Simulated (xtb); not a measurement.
# One shape, several levels: C2H6BiF (SMILES [CH3][Bi]([CH3])[F])

Wanted: a comparison of 4 runs (GFN-FF, GFN2-xTB, GFN0-xTB, GFN1-xTB) of C2H6BiF. 

The calculation is run with xtb 6.7.1 later snapshot.

5 further runs of the same task are left out: 1 that didn't finish, 4 set aside as unsound or not needed.

## (1) The system as given

C2H6BiF: 10 atoms, total charge 0, spin state singlet. As SMILES, `[CH3][Bi]([CH3])[F]`. Geometry: relaxed at PBE0-D4/def2-TZVP.

Bond lengths: C1–Bi2 2.238 Å, Bi2–C3 2.238 Å, Bi2–F4 2.033 Å, C1–H5 1.089 Å, C1–H6 1.092 Å, C1–H7 1.090 Å, C3–H8 1.089 Å, C3–H9 1.090 Å, C3–H10 1.092 Å. Some angles: C1–Bi2–C3 92.4°, C1–Bi2–F4 92.7°, C3–Bi2–F4 92.7°, Bi2–C1–H5 110.2°, Bi2–C1–H6 109.6°, Bi2–C1–H7 107.2°, Bi2–C3–H8 110.2°, Bi2–C3–H9 107.2°, Bi2–C3–H10 109.6°, H5–C1–H6 109.8°.

## (2) Energy and forces at GFN-FF (run 1)

struc.tmol

```
$coord
     -1.435624936878      2.422628891770     -1.246274379191  c
     -2.190003605829     -1.342650411547      0.526099753096  bi
      1.803743585955     -1.709446252336      1.869128109867  c
     -1.458679595599     -3.230486810048     -2.738213154583  f
     -3.106709748885      3.083844062777     -2.249907923979  h
     -0.914816416931      3.783798619338      0.213916997308  h
      0.127178568187      2.174318878994     -2.564358351117  h
      2.088714285549     -3.541724702774      2.763346512040  h
      3.019971319764     -1.533890695359      0.216562613882  h
      2.223640730847     -0.203523503622      3.214991055826  h
$end
```

Command:

```
$ xtb -c 0 --grad --gfnff -- struc.tmol > xtb.out
```

The program printed:

```text
* xtb version 6.7.1
[...]
         ::                     SUMMARY                     ::
         :::::::::::::::::::::::::::::::::::::::::::::::::::::
         :: total energy              -1.187463294996 Eh    ::
         :: gradient norm              0.012797701282 Eh/a0 ::
         ::.................................................::
         :: bond energy               -1.199709147510 Eh    ::
         :: angle energy               0.000450638635 Eh    ::
         :: torsion energy             0.000083103312 Eh    ::
         :: repulsion energy           0.048432228395 Eh    ::
         :: electrostat energy        -0.032322704114 Eh    ::
         :: dispersion energy         -0.004220505360 Eh    ::
         :: HB energy                  0.000000000000 Eh    ::
         :: XB energy                  0.000000000000 Eh    ::
         :: bonded atm energy         -0.000176908353 Eh    ::
         :: external energy            0.000000000000 Eh    ::
         :: add. restraining           0.000000000000 Eh    ::
         :: total charge               0.000000000000 e     ::
[...]
molecular dipole:
                 x           y           z       tot (Debye)
 q only:        0.080       0.785       0.958       3.154
           -------------------------------------------------
          | TOTAL ENERGY               -1.187463294996 Eh   |
          | GRADIENT NORM               0.012797701282 Eh/α |
           -------------------------------------------------
########################################################################
[WARNING] Runtime exception occurred
-1- gfnff_setup: Could not read topology file.
########################################################################
[...]
```

Standard error:

```text
normal termination of xtb
```

Run time: 0.013 s. Hardware: 1 thread of Arm Neoverse V2, shared host.

## (3) Energy and gradient at GFN2-xTB (run 2)

.CHRG

```
0
```

.UHF

```
0
```

input.xyz

```xyz
10

C     -0.75970000     1.28200000    -0.65950000
Bi    -1.15890000    -0.71050000     0.27840000
C      0.95450000    -0.90460000     0.98910000
F     -0.77190000    -1.70950000    -1.44900000
H     -1.64400000     1.63190000    -1.19060000
H     -0.48410000     2.00230000     0.11320000
H      0.06730000     1.15060000    -1.35700000
H      1.10530000    -1.87420000     1.46230000
H      1.59810000    -0.81170000     0.11460000
H      1.17670000    -0.10770000     1.70130000
```

Command:

```
$ xtb input.xyz --gfn2 --grad --json > xtb.out 2> xtb.err
```

The program printed:

```text
* xtb version 6.7.1
[...]
          :  # basis functions                  22          :
[...]
          :  # electrons                        26          :
[...]
          :  Hamiltonian                  GFN2-xTB          :
[...]
          :  net charge                          0          :
          :  unpaired electrons                  0          :
[...]
   *** convergence criteria satisfied after 11 iterations ***
[...]
         ::                     SUMMARY                     ::
         :::::::::::::::::::::::::::::::::::::::::::::::::::::
         :: total energy             -14.441975670694 Eh    ::
         :: gradient norm              0.029809068475 Eh/a0 ::
         :: HOMO-LUMO gap              6.334330210427 eV    ::
         ::.................................................::
         :: SCC energy               -14.552765979854 Eh    ::
         :: -> isotropic ES            0.059307860145 Eh    ::
         :: -> anisotropic ES          0.002413132995 Eh    ::
         :: -> anisotropic XC          0.006413449878 Eh    ::
         :: -> dispersion             -0.005289227546 Eh    ::
         :: repulsion energy           0.110790309160 Eh    ::
         :: add. restraining           0.000000000000 Eh    ::
         :: total charge              -0.000000000000 e     ::
         :::::::::::::::::::::::::::::::::::::::::::::::::::::
[...]
        13        2.0000           -0.3843293             -10.4581 (HOMO)
        14                         -0.1515469              -4.1238 (LUMO)
[...]
     #   Z          covCN         q      C6AA      α(0)
     1   6          3.665    -0.204    24.828     7.146
     2  83          2.525     0.600   437.148    39.903
     3   6          3.665    -0.204    24.829     7.147
     4   9          0.716    -0.427    13.871     4.398
     5   1          0.928     0.034     2.532     2.488
     6   1          0.928     0.029     2.603     2.523
     7   1          0.931     0.054     2.270     2.356
     8   1          0.928     0.034     2.534     2.489
     9   1          0.931     0.054     2.269     2.355
    10   1          0.928     0.029     2.601     2.522
[...]
molecular dipole:
                 x           y           z       tot (Debye)
 q only:       -0.594       0.549       1.346
   full:       -0.602       0.641       1.477       4.369
molecular quadrupole (traceless):
[...]
          | TOTAL ENERGY              -14.441975670694 Eh   |
          | GRADIENT NORM               0.029809068475 Eh/α |
          | HOMO-LUMO GAP               6.334330210427 eV   |
           -------------------------------------------------
[...]
```

Standard error:

```text
normal termination of xtb
```

Wall time 0.017 s (1 thread of Arm Neoverse V2, shared host).

## (4) Energy and gradient at GFN0-xTB (run 3)

xtb.inp

```
$chrg 0
$spin 0
$end
```

mol.coord

```
$coord
     -1.435624936878      2.422628891770     -1.246274379191  c
     -2.190003605829     -1.342650411547      0.526099753096  bi
      1.803743585955     -1.709446252336      1.869128109867  c
     -1.458679595599     -3.230486810048     -2.738213154583  f
     -3.106709748885      3.083844062777     -2.249907923979  h
     -0.914816416931      3.783798619338      0.213916997308  h
      0.127178568187      2.174318878994     -2.564358351117  h
      2.088714285549     -3.541724702774      2.763346512040  h
      3.019971319764     -1.533890695359      0.216562613882  h
      2.223640730847     -0.203523503622      3.214991055826  h
$end
```

Command:

```
$ xtb mol.coord --grad --gfn0 -I xtb.inp > mol.out 2> xtb.err
```

The program printed:

```text
* xtb version 6.7.1
[...]
[WARNING] Please study the warnings concerning your input carefully
-1- prog_main_parseArguments: The use of '--gfn0' is discouraged, please use '--gfn 0' next time
########################################################################
[...]
          :  # basis functions                  28          :
[...]
          :  # electrons                        26          :
[...]
 Zeroth order Hamiltonian       ...        0 min,  0.000 sec ( 14.941%)
[...]
         ::                     SUMMARY                     ::
         :::::::::::::::::::::::::::::::::::::::::::::::::::::
         :: total energy             -14.033718030636 Eh    ::
         :: gradient norm              0.034796415878 Eh/a0 ::
         :: HOMO-LUMO gap              6.948285639317 eV    ::
         ::.................................................::
         :: H0 energy                -14.112367020204 Eh    ::
         :: repulsion energy           0.119774914828 Eh    ::
         :: electrostat energy        -0.038922289280 Eh    ::
         :: -> Gsolv                   0.000000000000 Eh    ::
         ::    -> Gsasa                0.000000000000 Eh    ::
         ::    -> Gshift               0.000000000000 Eh    ::
         :: dispersion energy         -0.002203635980 Eh    ::
         :: short-range corr.         -0.000000000000 Eh    ::
         :: add. restraining           0.000000000000 Eh    ::
         :: total charge               0.000000000000 e     ::
         :::::::::::::::::::::::::::::::::::::::::::::::::::::
[...]
        13        2.0000           -0.4145531             -11.2806 (HOMO)
        14                         -0.1592083              -4.3323 (LUMO)
[...]
     #   Z          covCN         q      C6AA      α(0)
     1   6          3.665    -0.412    33.351     8.375
     2  83          2.525     0.193   518.440    42.887
     3   6          3.665    -0.412    33.353     8.375
     4   9          0.716    -0.226    11.569     3.919
     5   1          0.928     0.143     1.437     1.875
     6   1          0.928     0.132     1.516     1.925
     7   1          0.931     0.153     1.372     1.831
     8   1          0.928     0.143     1.438     1.875
     9   1          0.931     0.153     1.371     1.831
    10   1          0.928     0.133     1.515     1.925
[...]
          | TOTAL ENERGY              -14.033718030636 Eh   |
          | GRADIENT NORM               0.034796415878 Eh/α |
          | HOMO-LUMO GAP               6.948285639317 eV   |
           -------------------------------------------------
[...]
```

Standard error:

```text
normal termination of xtb
```

Run time: 0.017 s. Hardware: 1 thread of Arm Neoverse V2, shared host.

## (5) Energy and forces at GFN1-xTB (run 4)

.CHRG is that of step 3.

.UHF is that of step 3.

geom.xyz

```xyz
10
start
C     -0.75970000     1.28200000    -0.65950000
Bi    -1.15890000    -0.71050000     0.27840000
C      0.95450000    -0.90460000     0.98910000
F     -0.77190000    -1.70950000    -1.44900000
H     -1.64400000     1.63190000    -1.19060000
H     -0.48410000     2.00230000     0.11320000
H      0.06730000     1.15060000    -1.35700000
H      1.10530000    -1.87420000     1.46230000
H      1.59810000    -0.81170000     0.11460000
H      1.17670000    -0.10770000     1.70130000
```

Command:

```
$ xtb geom.xyz --grad --json --gfn 1 > geom.out
```

The program printed:

```text
* xtb version 6.7.1
[...]
          :  # basis functions                  28          :
[...]
          :  # electrons                        26          :
[...]
          :  Hamiltonian                  GFN1-xTB          :
[...]
          :  net charge                          0          :
          :  unpaired electrons                  0          :
[...]
   *** convergence criteria satisfied after 11 iterations ***
[...]
         ::                     SUMMARY                     ::
         :::::::::::::::::::::::::::::::::::::::::::::::::::::
         :: total energy             -14.828401408990 Eh    ::
         :: gradient norm              0.021631130266 Eh/a0 ::
         :: HOMO-LUMO gap              5.729689310097 eV    ::
         ::.................................................::
         :: SCC energy               -14.932684617879 Eh    ::
         :: -> electrostatic           0.084999447456 Eh    ::
         :: repulsion energy           0.107286338748 Eh    ::
         :: dispersion energy         -0.003003129859 Eh    ::
         :: halogen bond corr.         0.000000000000 Eh    ::
         :: add. restraining           0.000000000000 Eh    ::
         :: total charge              -0.000000000000 e     ::
         :::::::::::::::::::::::::::::::::::::::::::::::::::::
[...]
        13        2.0000           -0.4002089             -10.8902 (HOMO)
        14                         -0.1896467              -5.1605 (LUMO)
[...]
     #   Z sym  total        # sym  WBO       # sym  WBO       # sym  WBO
 ---------------------------------------------------------------------------
     1   6      3.969 --     5      0.991     6      0.990     7      0.987
                             2      0.958
     2  83      2.638 --     3      0.958     1      0.958     4      0.726
     3   6      3.969 --     8      0.991    10      0.990     9      0.987
                             2      0.958
     4   9      0.793 --     2      0.726
     5   1      0.999 --     1      0.991
     6   1      0.998 --     1      0.990
     7   1      0.994 --     1      0.987
     8   1      0.999 --     3      0.991
     9   1      0.994 --     3      0.987
    10   1      0.998 --     3      0.990
 ---------------------------------------------------------------------------
[...]
          | TOTAL ENERGY              -14.828401408990 Eh   |
          | GRADIENT NORM               0.021631130266 Eh/α |
          | HOMO-LUMO GAP               5.729689310097 eV   |
           -------------------------------------------------
[...]
```

Standard error:

```text
normal termination of xtb
```

Wall time 0.017 s (1 thread of Arm Neoverse V2, shared host).

## (6) Overview of the runs

| run | level | energy (Eh) | dipole moment (D) | dispersion energy (kJ/mol) | largest force (eV/Å) | wall time |
| --- | --- | --- | --- | --- | --- | --- |
| 1 | GFN-FF | -1.187463 | 3.15 | -11.08 | 0.389 | 0.013 s |
| 2 | GFN2-xTB | -14.441976 | 4.37 | -13.89 | 0.928 | 0.017 s |
| 3 | GFN0-xTB | -14.033718 | 8.60 | -5.79 | 1.444 | 0.017 s |
| 4 | GFN1-xTB | -14.828401 | 5.14 | -7.88 | 0.847 | 0.017 s |

## (7) Outcome

```
                       quantity         value
            run 4: total energy  -14.82840 Eh
           run 4: dipole moment        5.14 D
             run 4: HOMO energy     -10.89 eV
             run 4: LUMO energy      -5.16 eV
           run 4: HOMO–LUMO gap       5.73 eV
       run 4: dispersion energy  -7.88 kJ/mol
run 4: largest force on an atom    0.847 eV/Å
```

**Reading.** The dipole moment (its size) runs from 3.15 D (GFN-FF) to 8.60 D (GFN0-xTB). Over runs 2, 3, 4 the HOMO–LUMO gap runs from 5.73 eV (GFN1-xTB) to 6.95 eV (GFN0-xTB). Force-field and semi-empirical energies have zeros of their own, so their totals don't compare. All runs together took 0.064 s, the longest 0.017 s.
